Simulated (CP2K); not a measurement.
**PM6 run of CH3FOSi (SMILES O=C[SiH2]F)**

What is the vertical electron affinity of CH3FOSi at PM6? 

The results are computed with CP2K 2026.2.

3 further runs of the same task are left out: 1 that didn't finish, 2 set aside as unsound or not needed.

### Step 1. The molecule

CH3FOSi: 7 atoms, total charge 0, spin state singlet. SMILES: `O=C[SiH2]F`. The coordinates come from a GFN2-xTB relaxation. This is one conformer, not always the lowest.

Bond lengths: O1–C2 1.204 Å, C2–Si3 1.919 Å, Si3–F4 1.612 Å, C2–H5 1.114 Å, Si3–H6 1.451 Å, Si3–H7 1.451 Å. Angles: O1–C2–Si3 124.8°, C2–Si3–F4 103.3°, O1–C2–H5 119.0°, Si3–C2–H5 116.2°, C2–Si3–H6 111.6°, C2–Si3–H7 111.7°, F4–Si3–H6 106.4°, F4–Si3–H7 106.5°, H6–Si3–H7 116.3°.

### Step 2. Energy and forces at PM6

molecule.pdb

```
HETATM    1 O    MOL A   1       0.598  -1.848   0.814  1.00  0.00           O
HETATM    2 C    MOL A   1       0.182  -1.120  -0.050  1.00  0.00           C
HETATM    3 Si   MOL A   1      -0.091   0.769   0.146  1.00  0.00          SI
HETATM    4 F    MOL A   1      -0.612   1.221  -1.311  1.00  0.00           F
HETATM    5 H    MOL A   1      -0.068  -1.552  -1.046  1.00  0.00           H
HETATM    6 H    MOL A   1      -1.168   1.059   1.074  1.00  0.00           H
HETATM    7 H    MOL A   1       1.158   1.471   0.373  1.00  0.00           H
END
```

calc.inp

```
&GLOBAL
  PROJECT calc
  RUN_TYPE ENERGY_FORCE
  PRINT_LEVEL MEDIUM
&END GLOBAL

&FORCE_EVAL
  METHOD QUICKSTEP
  &DFT
    CHARGE 0
    MULTIPLICITY 1
    &QS
      METHOD PM6
      EPS_DEFAULT 1.0E-10
      &SE
        &COULOMB
          CUTOFF [angstrom] 50
          RC_RANGE [angstrom] 0
        &END COULOMB
        &EXCHANGE
          CUTOFF [angstrom] 50
          RC_RANGE [angstrom] 0
        &END EXCHANGE
      &END SE
    &END QS
    &POISSON
      PERIODIC NONE
      POISSON_SOLVER ANALYTIC
    &END POISSON
    &SCF
      SCF_GUESS ATOMIC
      EPS_SCF 1.0E-07
      MAX_SCF 100
      &DIAGONALIZATION
        ALGORITHM STANDARD
      &END DIAGONALIZATION
      &MIXING
        METHOD DIRECT_P_MIXING
        ALPHA 0.4
      &END MIXING
    &END SCF
    &PRINT
      &MOMENTS
        PERIODIC F
        REFERENCE COM
        MAX_MOMENT 1
      &END MOMENTS
      &MO ON
        ENERGIES T
        OCCUPATION_NUMBERS T
        NDIGITS 6
        &EACH
          QS_SCF 0
        &END EACH
        ADD_LAST NUMERIC
      &END MO
      &HIRSHFELD OFF
      &END HIRSHFELD
    &END PRINT
  &END DFT
  &SUBSYS
    &CELL
      ABC [angstrom] 10.3 11.3 10.4
      PERIODIC NONE
    &END CELL
    &TOPOLOGY
      COORD_FILE_NAME molecule.pdb
      COORD_FILE_FORMAT PDB
      CONN_FILE_FORMAT OFF
      &CENTER_COORDINATES
      &END CENTER_COORDINATES
    &END TOPOLOGY
  &END SUBSYS
  &PRINT
    &FORCES ON
    &END FORCES
  &END PRINT
&END FORCE_EVAL
```

Started as:

```bash
OMP_NUM_THREADS=1 cp2k.psmp calc.inp > calc.out
```

The program printed:

```text
CP2K| version string:                                       CP2K version 2026.2
[...]
 GLOBAL| Method name                                                        CP2K
[...]
 GLOBAL| Run type                                                   ENERGY_FORCE
[...]
                             - Atoms:                                          7
[...]
                             - Spherical basis functions:                     24
[...]
 Number of electrons:                                                         24
[...]
     1 P_Mix/Diag. 0.40E+00    0.0     0.77485211       -32.0659429343 -3.21E+01
[...]
    21 DIIS/Diag.  0.95E-07    0.0     0.00000009       -36.7366006903 -2.20E-13
  *** SCF run converged in    21 steps ***
  Core-core repulsion energy [eV]:                           1216.35429180636788
  Core Hamiltonian energy [eV]:                             -1659.62486333086667
  Two-electron integral energy [eV]:                        -1112.76634289049753
  Electronic energy [eV]:                                   -2216.00803477611544
  Total energy [eV]:                                         -999.65374296974744
  Atomic reference energy [eV]:                               994.94618905661139
  Heat of formation [kcal/mol]:                              -108.55878078620765
[...]
 SE_DIPOLE| Moment [Debye]          0.40459209      -1.67746558       0.19132946
 SE_DIPOLE| Derivative [a.u.]       0.00000000       0.00000000       0.00000000
 ENERGY| Total FORCE_EVAL ( QS ) energy [hartree]            -36.736600690335351
 FORCES| Atomic forces [hartree/bohr]
 FORCES|   Atom     x               y               z               |f|
 FORCES|      1  8.42225292E-03 -1.76170387E-02  1.62589557E-02   2.54096053E-02
 FORCES|      2 -6.94104010E-03  1.63032580E-02 -1.27940726E-02   2.18554925E-02
 FORCES|      3 -5.04756006E-03  6.49098822E-03 -1.22338514E-02   1.47403497E-02
 FORCES|      4  1.94514109E-03 -8.11171370E-04  5.72166701E-03   6.09746228E-03
 FORCES|      5  3.37889467E-05 -3.66603722E-03 -1.58266472E-03   3.99321902E-03
 FORCES|      6 -7.91263051E-04 -6.59922235E-04  2.81915018E-03   3.00153333E-03
 FORCES|      7  2.37868026E-03 -4.00766709E-05  1.81081576E-03   2.98977919E-03
 FORCES| Sum     2.49800181E-16  2.77555756E-16  6.38378239E-16
 FORCES| Total atomic force                                       7.39570216E-16
[...]
```

It took 1.1 s on 1 thread of Intel Xeon Platinum 8259CL at 2.50GHz (Skylake/Cascade Lake), shared host; peak memory 0.19 GiB.

### Step 3. The doublet anion, same level

molecule.pdb is that of step 2.

gas.inp

```
&GLOBAL
  PROJECT gas
  RUN_TYPE ENERGY_FORCE
  PRINT_LEVEL MEDIUM
&END

&FORCE_EVAL
  METHOD Quickstep
  &DFT
    CHARGE -1
    MULTIPLICITY 2
    LSD T
    ! Quickstep
    &QS
      METHOD PM6
      EPS_DEFAULT 1.0E-10
      &SE
        &COULOMB
          CUTOFF [angstrom] 50
          RC_RANGE [angstrom] 0
        &END
        &EXCHANGE
          CUTOFF [angstrom] 50
          RC_RANGE [angstrom] 0
        &END
      &END
    &END
    &POISSON
      PERIODIC NONE
      POISSON_SOLVER ANALYTIC
    &END
    ! self-consistent field
    &SCF
      SCF_GUESS ATOMIC
      EPS_SCF 1.0E-07
      MAX_SCF 30
      &OT
        MINIMIZER DIIS
        PRECONDITIONER FULL_ALL
      &END
      &OUTER_SCF
        EPS_SCF 1.0E-07
        MAX_SCF 10
      &END
    &END
    ! extra output
    &PRINT
      &MOMENTS
        PERIODIC F
        REFERENCE COM
        MAX_MOMENT 1
      &END
      &MO_CUBES
        NLUMO 3
        NHOMO -1
        WRITE_CUBE F
      &END
      &HIRSHFELD OFF
      &END
    &END
  &END
  &SUBSYS
    ! vacuum box
    &CELL
      ABC 10.3 11.3 10.4
      PERIODIC NONE
    &END
    &TOPOLOGY
      COORD_FILE_NAME molecule.pdb
      COORD_FILE_FORMAT PDB
      CONN_FILE_FORMAT OFF
      &CENTER_COORDINATES
      &END
    &END
  &END
  &PRINT
    &FORCES ON
    &END
  &END
&END
```

Started as:

```bash
OMP_NUM_THREADS=1 cp2k.psmp -i gas.inp > gas.out 2>&1
```

The program printed:

```text
CP2K| version string:                                       CP2K version 2026.2
[...]
 GLOBAL| Method name                                                        CP2K
[...]
 GLOBAL| Run type                                                   ENERGY_FORCE
[...]
                             - Atoms:                                          7
[...]
                             - Spherical basis functions:                     24
[...]
 Number of electrons:                                                         13
[...]
     1 OT DIIS     0.15E+00    0.0     0.14123837       -33.4104389492 -3.34E+01
[...]
     5 OT DIIS     0.15E+00    0.0     0.00000007       -36.7709250076 -1.28E-10
  *** SCF run converged in     5 steps ***
  Core-core repulsion energy [eV]:                           1216.35429180636788
  Core Hamiltonian energy [eV]:                             -1695.46609609756842
  Two-electron integral energy [eV]:                        -1042.95190170056981
  Electronic energy [eV]:                                   -2216.94204694785321
  Total energy [eV]:                                        -1000.58775514148533
  Atomic reference energy [eV]:                               994.94618905661139
  Heat of formation [kcal/mol]:                              -130.09761485466424
[...]
 SE_DIPOLE| Moment [Debye]          1.26343720      -4.11733784       1.60026705
 SE_DIPOLE| Derivative [a.u.]       0.00000000       0.00000000       0.00000000
 *** WARNING in qs_scf_post_se.F:140 :: Printing of MO cube files not ***
 *** implemented for Semi-Empirical method.                           ***
 ENERGY| Total FORCE_EVAL ( QS ) energy [hartree]            -36.770925007692000
 FORCES| Atomic forces [hartree/bohr]
 FORCES|   Atom     x               y               z               |f|
 FORCES|      1  3.02450719E-02 -5.46117994E-02  6.16256243E-02   8.77207534E-02
 FORCES|      2 -3.42970063E-02  8.62141540E-02 -5.65991531E-02   1.08685920E-01
 FORCES|      3  4.60307496E-03 -5.46725871E-02 -1.68466771E-02   5.73941688E-02
 FORCES|      4 -1.42188174E-03  7.30333871E-03 -2.07983462E-04   7.44337028E-03
 FORCES|      5  7.65239764E-04  2.20691369E-03  3.67695941E-03   4.35615546E-03
 FORCES|      6  3.75881802E-04  6.85932804E-03  3.98082746E-03   7.93968863E-03
 FORCES|      7 -2.70380452E-04  6.70065211E-03  4.37040247E-03   8.00451511E-03
 FORCES| Sum    -5.41233725E-16  3.05311332E-16 -1.66533454E-16
 FORCES| Total atomic force                                       6.43336883E-16
[...]
```

Wall time 3.6 s (1 thread of Intel Xeon Platinum 8259CL at 2.50GHz (Skylake/Cascade Lake), shared host); peak memory 0.19 GiB.

### Step 4. What came out

At PM6:

| quantity | value |
| --- | --- |
| singlet CH3FOSi: total energy | -36.73660 Eh |
| singlet CH3FOSi: dipole moment | 1.74 D |
| singlet CH3FOSi: HOMO energy | -9.14 eV |
| singlet CH3FOSi: heat of formation at this unrelaxed shape | -108.6 kcal/mol |
| singlet CH3FOSi: largest force on an atom | 1.307 eV/Å |
| doublet anion: total energy | -36.77093 Eh |
| doublet anion: heat of formation at this unrelaxed shape | -130.1 kcal/mol |
| doublet anion: largest force on an atom | 5.589 eV/Å |
| vertical electron affinity (to the doublet anion) | 0.934 eV |

What this shows: At fixed nuclei the extra electron is bound by 0.93 eV (21.5 kcal/mol). The largest force (singlet CH3FOSi) is 1.31 eV/Å: the shape isn't a stationary point for this species at this level. A minimal valence basis can't be trusted even for the sign of an electron affinity.
